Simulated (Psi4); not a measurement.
**SiH2O2F (SMILES O[Si](O)F): U-wB97X/aug-cc-pVDZ**

Aim: the vertical electron affinity of SiH2O2F at U-wB97X/aug-cc-pVDZ, from 2 runs. 

The calculation is run with Psi4 1.11.

1 further run of the same task is left out (set aside as unsound or not needed).

### 1 The structure to begin with

SiH2O2F: 6 atoms, total charge 0, spin state doublet. SMILES: `O[Si](O)F`. The coordinates come from a PBE0-D4/def2-TZVP relaxation. This is one conformer, not always the lowest.

Bond lengths: O1–Si2 1.630 Å, Si2–O3 1.639 Å, Si2–F4 1.594 Å, O1–H5 0.959 Å, O3–H6 0.959 Å. Angles: O1–Si2–O3 107.8°, O1–Si2–F4 105.4°, O3–Si2–F4 111.3°, Si2–O1–H5 117.1°, Si2–O3–H6 117.8°.

### 2 Energy and forces at U-wB97X/aug-cc-pVDZ

input.json

```json
{
  "schema_name": "qcschema_input",
  "schema_version": 1,
  "molecule": {
    "schema_name": "qcschema_molecule",
    "schema_version": 2,
    "symbols": ["O", "Si", "O", "F", "H", "H"],
    "geometry": [-1.67675399, 1.95019736, -1.18353547, 0.72357613, 0.04951082, -0.84376271, 0.65441216, -1.05956944, 2.04732928, 0.30122234, -2.14276045, -2.86539172, -1.98723599, 3.1346777, 0.15325679, 2.06414785, -2.05337641, 2.60498746],
    "molecular_charge": 0,
    "molecular_multiplicity": 2,
    "fix_symmetry": "c1",
    "fix_com": true,
    "fix_orientation": true
  },
  "driver": "gradient",
  "model": {
    "method": "wb97x",
    "basis": "aug-cc-pVDZ"
  },
  "keywords": {
    "reference": "uks",
    "puream": true,
    "e_convergence": 1e-09,
    "d_convergence": 1e-08,
    "scf_type": "pk",
    "dft_radial_points": 99,
    "dft_spherical_points": 590,
    "maxiter": 200,
    "scf_properties": ["QUADRUPOLE", "LOWDIN_CHARGES", "WIBERG_LOWDIN_INDICES"]
  }
}
```

On the command line:

```bash
$ psi4 --qcschema input.json -n 1 --memory 1600MB
```

stdout:

```text
[...]
                   'protocols': {'error_correction': {'default_policy': True, 'policies': None},
                                 'native_files': 'none',
[...]
  Running in c1 symmetry.
[...]
  Nuclear repulsion =  177.531812579190955
[...]
  Multiplicity = 2
[...]
  Nalpha       = 21
  Nbeta        = 20
[...]
    Number of basis functions: 114
[...]
   @UKS iter   1:  -540.75019769335086   -5.30983e-01   7.86685e-03 DIIS/ADIIS
[...]
   @UKS iter  13:  -541.04868051634901   -9.32232e-12   5.64218e-09 DIIS
[...]
   @S^2 Observed:                7.518971066E-01
[...]
    Orbital Energies [Eh]
    ---------------------
    Alpha Occupied:
       1A    -66.238865     2A    -24.764610     3A    -19.246742
       4A    -19.242045     5A     -5.474332     6A     -3.831514
       7A     -3.830802     8A     -3.830374     9A     -1.326768
      10A     -1.175228    11A     -1.153927    12A     -0.721134
      13A     -0.662261    14A     -0.622534    15A     -0.570203
      16A     -0.556676    17A     -0.527496    18A     -0.511803
      19A     -0.477207    20A     -0.470482    21A     -0.322105
    Alpha Virtual:
      22A      0.039347    23A      0.049648    24A      0.065042
      25A      0.067401    26A      0.084433    27A      0.122329
[...]
  @UKS Final Energy:  -541.04868051634901
   => Energetics <=
    Nuclear Repulsion Energy =            177.5318125791909551
    One-Electron Energy =               -1102.0065415949934504
    Two-Electron Energy =                 419.7176420026661390
    DFT Exchange-Correlation Energy =     -36.2915935032126811
    Empirical Dispersion Energy =           0.0000000000000000
    VV10 Nonlocal Energy =                  0.0000000000000000
    Total Energy =                       -541.0486805163490089
[...]
 Multipole Moments:
 ------------------------------------------------------------------------------------
     Multipole            Electronic (a.u.)      Nuclear  (a.u.)        Total (a.u.)
 ------------------------------------------------------------------------------------
 L = 1.  Multiply by 2.5417464519 to convert [e a0] to [Debye]
 Dipole X            :         -4.2145505            4.7392441            0.5246936
 Dipole Y            :         10.7124087          -10.3853679            0.3270408
 Dipole Z            :         28.7288645          -27.9326087            0.7962558
 Magnitude           :                                                    1.0081083
 L = 2.  Multiply by 1.3450342976 to convert [e a0^2] to [Debye ang]
 Quadrupole XX       :        -62.9862630           42.2743749          -20.7118881
 Quadrupole XY       :         45.2367899          -47.4824655           -2.2456756
[...]
  -Total Gradient:
     Atom            X                  Y                   Z
    ------   -----------------  -----------------  -----------------
       1        0.020572945468    -0.015009764401     0.002991841593
       2       -0.027000888350    -0.016996676633     0.000558683223
       3        0.001026555380     0.009403957334    -0.023831079082
       4        0.005302755751     0.023335211276     0.021604693995
       5        0.000630862198    -0.001022122326    -0.000354854025
       6       -0.000278184280     0.000480952265    -0.000974474662
[...]
```

The result, in JSON:

```text
{
 "driver": "gradient",
 "model": {
  "method": "wb97x",
  "basis": "aug-cc-pVDZ"
 },
 "success": true,
 "return_result": [0.020572945467941993, -0.015009764401345604, 0.0029918415926366015, -0.02700088835032524, -0.016996676633047554, 0.0005586832229834762, 0.0010265553795443805, 0.009403957333666793, -0.023831079082073832, 0.00530275575086128, 0.023335211276486176, 0.02160469399465914, 0.000630862197763038, -0.0010221223262038837, -0.00035485402487697715, -0.0002781842798698919, 0.00048095226549876857, -0.0009744746619827355],
 "properties": {
  "calcinfo_nbasis": 114,
  "calcinfo_nmo": 114,
  "calcinfo_nalpha": 21,
  "calcinfo_nbeta": 20,
  "calcinfo_natom": 6,
  "nuclear_repulsion_energy": 177.53181257919096,
  "return_energy": -541.048680516349,
  "return_gradient": [0.020572945467941993, -0.015009764401345604, 0.0029918415926366015, -0.02700088835032524, -0.016996676633047554, 0.0005586832229834762, 0.0010265553795443805, 0.009403957333666793, -0.023831079082073832, 0.00530275575086128, 0.023335211276486176, 0.02160469399465914, 0.000630862197763038, -0.0010221223262038837, -0.00035485402487697715, -0.0002781842798698919, 0.00048095226549876857, -0.0009744746619827355],
  "scf_one_electron_energy": -1102.0065415949935,
  "scf_two_electron_energy": 419.71764200266614,
  "scf_xc_energy": -36.29159350321268,
  "scf_dipole_moment": [0.5246935806428139, 0.32704077811889043, 0.7962558251604719],
  "scf_total_energy": -541.048680516349,
  "scf_total_gradient": [0.020572945467941993, -0.015009764401345604, 0.0029918415926366015, -0.02700088835032524, -0.016996676633047554, 0.0005586832229834762, 0.0010265553795443805, 0.009403957333666793, -0.023831079082073832, 0.00530275575086128, 0.023335211276486176, 0.02160469399465914, 0.000630862197763038, -0.0010221223262038837, -0.00035485402487697715, -0.0002781842798698919, 0.00048095226549876857, -0.0009744746619827355],
  "scf_iterations": 13
 }
}
```

Run time: 2.9 min. Hardware: 1 thread of Intel Xeon Platinum 8259CL at 2.50GHz (Skylake/Cascade Lake), shared host; peak memory 0.9 GiB.

### 3 The singlet anion: the energy at wB97X/aug-cc-pVDZ

input.dat

```
memory 1.6 GB

molecule {
  -1 1
  O
  Si 1 R2
  O 2 R3 1 A3
  F 2 R4 1 A4 3 D4
  H 1 R5 2 A5 4 D5
  H 3 R6 2 A6 4 D6

  R2 = 1.630144
  R3 = 1.63902
  A3 = 107.84781
  R4 = 1.593818
  A4 = 105.41449
  D4 = 118.9536
  R5 = 0.959316
  A5 = 117.08135
  D5 = 164.10462
  R6 = 0.959255
  A6 = 117.78145
  D6 = 72.15966
  symmetry c1
  no_reorient
  no_com
}

set globals {
  basis aug-cc-pVDZ
  puream true
  e_convergence 1e-09
  d_convergence 1e-08
  scf_type pk
  dft_radial_points 99
  dft_spherical_points 590
}

e_tot, wfn = energy("wb97x", return_wfn=True)
print_variables()
```

On the command line:

```bash
$ psi4 input.dat output.dat -n 1
```

output.dat:

```text
[...]
  Running in c1 symmetry.
[...]
  Nuclear repulsion =  177.531809830257544
[...]
  Multiplicity = 1
[...]
  Nalpha       = 21
  Nbeta        = 21
[...]
    Number of basis functions: 114
[...]
   @RKS iter   1:  -540.69278654515517   -4.73572e-01   8.60865e-03 ADIIS/DIIS
[...]
   @RKS iter  14:  -541.08147658200016   -6.59384e-12   4.75314e-09 DIIS
[...]
    Orbital Energies [Eh]
    ---------------------
    Doubly Occupied:
       1A    -65.989147     2A    -24.554820     3A    -19.034681
       4A    -19.033117     5A     -5.226250     6A     -3.584279
       7A     -3.583177     8A     -3.578784     9A     -1.117934
      10A     -0.966152    11A     -0.945722    12A     -0.511740
      13A     -0.456780    14A     -0.414410    15A     -0.359596
      16A     -0.351778    17A     -0.317964    18A     -0.306219
      19A     -0.273711    20A     -0.263859    21A     -0.046092
[...]
  @RKS Final Energy:  -541.08147658200016
   => Energetics <=
    Nuclear Repulsion Energy =            177.5318098302575436
    One-Electron Energy =               -1110.8619931864220689
    Two-Electron Energy =                 428.6280493098950046
    DFT Exchange-Correlation Energy =     -36.3793425357306219
    Empirical Dispersion Energy =           0.0000000000000000
    VV10 Nonlocal Energy =                  0.0000000000000000
    Total Energy =                       -541.0814765820001639
[...]
 Multipole Moments:
 ------------------------------------------------------------------------------------
     Multipole            Electronic (a.u.)      Nuclear  (a.u.)        Total (a.u.)
 ------------------------------------------------------------------------------------
 L = 1.  Multiply by 2.5417464519 to convert [e a0] to [Debye]
 Dipole X            :          3.0327304           -2.2323956            0.8003348
 Dipole Y            :          1.6939961           -2.7369505           -1.0429544
 Dipole Z            :          0.4063538           -0.8658160           -0.4594622
 Magnitude           :                                                    1.3926217
[...]
```

Wall time 77 s (1 thread of Intel Xeon Platinum 8259CL at 2.50GHz (Skylake/Cascade Lake), shared host); peak memory 0.9 GiB.

### 4 Outcome

At U-wB97X/aug-cc-pVDZ:

| quantity | value |
| --- | --- |
| doublet SiH2O2F: total energy | -541.04868 Eh |
| doublet SiH2O2F: dipole moment | 2.56 D |
| doublet SiH2O2F: HOMO energy (highest over α and β) | -8.76 eV |
| doublet SiH2O2F: LUMO energy (lowest over α and β) | -1.35 eV |
| doublet SiH2O2F: ⟨S²⟩ | 0.752 |
| doublet SiH2O2F: largest force on an atom | 1.658 eV/Å |
| singlet anion: total energy | -541.08148 Eh |
| singlet anion: HOMO energy | -1.25 eV |
| singlet anion: LUMO energy | 4.28 eV |
| singlet anion: HOMO–LUMO gap (to an unbound level, set by the basis) | 5.53 eV |
| vertical electron affinity (to the singlet anion) | 0.892 eV |

In words: At fixed nuclei the extra electron is bound by 0.89 eV (86.1 kJ/mol). The largest force (doublet SiH2O2F) is 1.66 eV/Å: the shape isn't a stationary point for this species at this level.
